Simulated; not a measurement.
Molecular dynamics of Zn$_{2}$Cu$_{3}$Si$_{2}$S$_{8}$, charge -1

input.yaml

```yaml
crystal:
  lattice:
    - [7.4374, 0.0, 0.0]
    - [0.0, 6.4001, 0.0]
    - [0.0, 0.0, 6.1394]
  atoms:
    - { symbol: Zn, position: [0.0, 0.34747, 0.84124] }
    - { symbol: Zn, position: [0.5, 0.65253, 0.34124] }
    - { symbol: Si, position: [0.0, 0.6743, 0.3451] }
    - { symbol: Si, position: [0.5, 0.3257, 0.8451] }
    - { symbol: Cu, position: [0.24741, 0.17426, 0.33723] }
    - { symbol: Cu, position: [0.75259, 0.17426, 0.33723] }
    - { symbol: Cu, position: [0.74741, 0.82574, 0.83723] }
    - { symbol: S, position: [0.0, 0.3611, 0.4632] }
    - { symbol: S, position: [0.5, 0.6389, 0.9632] }
    - { symbol: S, position: [0.0, 0.6784, 0.9961] }
    - { symbol: S, position: [0.5, 0.3216, 0.4961] }
    - { symbol: S, position: [0.26269, 0.1724, 0.9589] }
    - { symbol: S, position: [0.23731, 0.8276, 0.4589] }
    - { symbol: S, position: [0.73731, 0.1724, 0.9589] }
    - { symbol: S, position: [0.76269, 0.8276, 0.4589] }
total_charge: -1
basis:
  ecutwfc: 420.0
kpoints:
  mp_grid: { grid: [1, 2, 2] }
hamiltonian:
  xc: pbe
scf:
  occupations: { method: fermi_dirac, width: 0.05 }
  lower_state_search: "off"
md:
  timestep: 2
  n_steps: 180
  ensemble: nvt_langevin
  temperature: 1200.0
  initial_velocities: maxwell_boltzmann
  seed: 389029
  friction: 0.02
```

Launched with:

```bash
$ dft run input.yaml --threads 1 --pin off --max-ram 3072MiB --backend cpu --events-out ev --progress --plain --runs-dir out
```

It starts from an unrelaxed structure (largest force component 0.75 eV/Å).

Output, in part (step lines):

```
md step     0: t =     0.00 fs  T =  1120.0 K  F+E_penalty+E_count = -35001.46284520 eV  E_kin = 2.171568 eV  (16 SCF iters)
md step     1: t =     2.00 fs  T =  1244.0 K  F+E_penalty+E_count = -35001.46822250 eV  E_kin = 2.411958 eV  (11 SCF iters)
md step     2: t =     4.00 fs  T =  1362.8 K  F+E_penalty+E_count = -35001.45445924 eV  E_kin = 2.642356 eV  (11 SCF iters)
md step     3: t =     6.00 fs  T =  1466.7 K  F+E_penalty+E_count = -35001.42329767 eV  E_kin = 2.843862 eV  (11 SCF iters)
md step     4: t =     8.00 fs  T =  1446.6 K  F+E_penalty+E_count = -35001.37447757 eV  E_kin = 2.804738 eV  (11 SCF iters)
md step     5: t =    10.00 fs  T =  1549.8 K  F+E_penalty+E_count = -35001.30312838 eV  E_kin = 3.004869 eV  (8 SCF iters)
md step     6: t =    12.00 fs  T =  1299.6 K  F+E_penalty+E_count = -35001.21562305 eV  E_kin = 2.519747 eV  (9 SCF iters)
md step     7: t =    14.00 fs  T =  1232.7 K  F+E_penalty+E_count = -35001.11911314 eV  E_kin = 2.390008 eV  (9 SCF iters)
[... lines left out ...]
md step   179: t =   358.00 fs  T =   979.0 K  F+E_penalty+E_count = -34999.66171957 eV  E_kin = 1.898232 eV  (10 SCF iters)
md step   180: t =   360.00 fs  T =  1078.6 K  F+E_penalty+E_count = -34999.64707356 eV  E_kin = 2.091272 eV  (11 SCF iters)
```

The steps, from the saved trajectory:

```json
{"time (fs)": "0.0", "T (K)": "1120", "potential energy less start (eV)": "0.000"}
{"time (fs)": "12.0", "T (K)": "1300", "potential energy less start (eV)": "0.247"}
{"time (fs)": "24.0", "T (K)": "931", "potential energy less start (eV)": "0.853"}
{"time (fs)": "36.0", "T (K)": "1048", "potential energy less start (eV)": "1.119"}
{"time (fs)": "48.0", "T (K)": "1286", "potential energy less start (eV)": "1.298"}
{"time (fs)": "60.0", "T (K)": "1559", "potential energy less start (eV)": "1.691"}
{"time (fs)": "72.0", "T (K)": "1131", "potential energy less start (eV)": "2.673"}
{"time (fs)": "84.0", "T (K)": "900", "potential energy less start (eV)": "3.031"}
{"time (fs)": "96.0", "T (K)": "1042", "potential energy less start (eV)": "2.946"}
{"time (fs)": "108.0", "T (K)": "1506", "potential energy less start (eV)": "2.622"}
{"time (fs)": "120.0", "T (K)": "1225", "potential energy less start (eV)": "2.729"}
{"time (fs)": "132.0", "T (K)": "920", "potential energy less start (eV)": "3.246"}
{"time (fs)": "144.0", "T (K)": "1091", "potential energy less start (eV)": "3.013"}
{"time (fs)": "156.0", "T (K)": "1192", "potential energy less start (eV)": "2.813"}
{"time (fs)": "168.0", "T (K)": "1346", "potential energy less start (eV)": "2.580"}
{"time (fs)": "180.0", "T (K)": "1503", "potential energy less start (eV)": "2.587"}
{"time (fs)": "192.0", "T (K)": "1474", "potential energy less start (eV)": "3.103"}
{"time (fs)": "204.0", "T (K)": "1269", "potential energy less start (eV)": "3.503"}
{"time (fs)": "216.0", "T (K)": "1342", "potential energy less start (eV)": "3.230"}
{"time (fs)": "228.0", "T (K)": "1229", "potential energy less start (eV)": "3.254"}
{"time (fs)": "240.0", "T (K)": "1484", "potential energy less start (eV)": "3.014"}
{"time (fs)": "252.0", "T (K)": "1257", "potential energy less start (eV)": "2.584"}
{"time (fs)": "264.0", "T (K)": "1220", "potential energy less start (eV)": "2.365"}
{"time (fs)": "276.0", "T (K)": "797", "potential energy less start (eV)": "2.529"}
{"time (fs)": "288.0", "T (K)": "792", "potential energy less start (eV)": "2.669"}
{"time (fs)": "300.0", "T (K)": "1090", "potential energy less start (eV)": "2.034"}
{"time (fs)": "312.0", "T (K)": "1373", "potential energy less start (eV)": "1.697"}
{"time (fs)": "324.0", "T (K)": "896", "potential energy less start (eV)": "2.401"}
{"time (fs)": "336.0", "T (K)": "1156", "potential energy less start (eV)": "1.943"}
{"time (fs)": "348.0", "T (K)": "1218", "potential energy less start (eV)": "1.669"}
{"time (fs)": "360.0", "T (K)": "1079", "potential energy less start (eV)": "1.816"}
```

The run went to its last step. A run of 0.36 ps of so small a system gives no equilibrium averages. Limits of this set-up: coarse k mesh, charged cell in a uniform background, uncorrected.

Mean squared displacements from the first frame to the last, about the centre of mass: Zn 0.73 Å², Si 0.06 Å², Cu 0.16 Å², S 0.15 Å².

Last frame:

```xyz
15
Lattice="7.4374 0.0000 0.0000 0.0000 6.4001 0.0000 0.0000 0.0000 6.1394" Properties=species:S:1:pos:R:3
Zn 0.255 2.434 5.003
Zn 2.737 3.278 1.851
Si -0.491 4.004 2.141
Si 3.160 1.538 5.428
Cu 1.561 0.719 1.815
Cu 5.443 0.628 1.935
Cu 4.590 4.768 5.203
S -0.296 1.992 2.746
S 2.621 3.666 5.793
S -0.798 4.045 6.298
S 3.290 1.344 3.041
S 1.464 0.560 5.804
S 1.405 4.954 2.874
S 4.998 0.676 5.810
S 5.594 5.223 3.205
```

Run time: 21 min on 1 thread of Arm Neoverse V1, with other jobs on the host, peak memory 0.63 GiB.
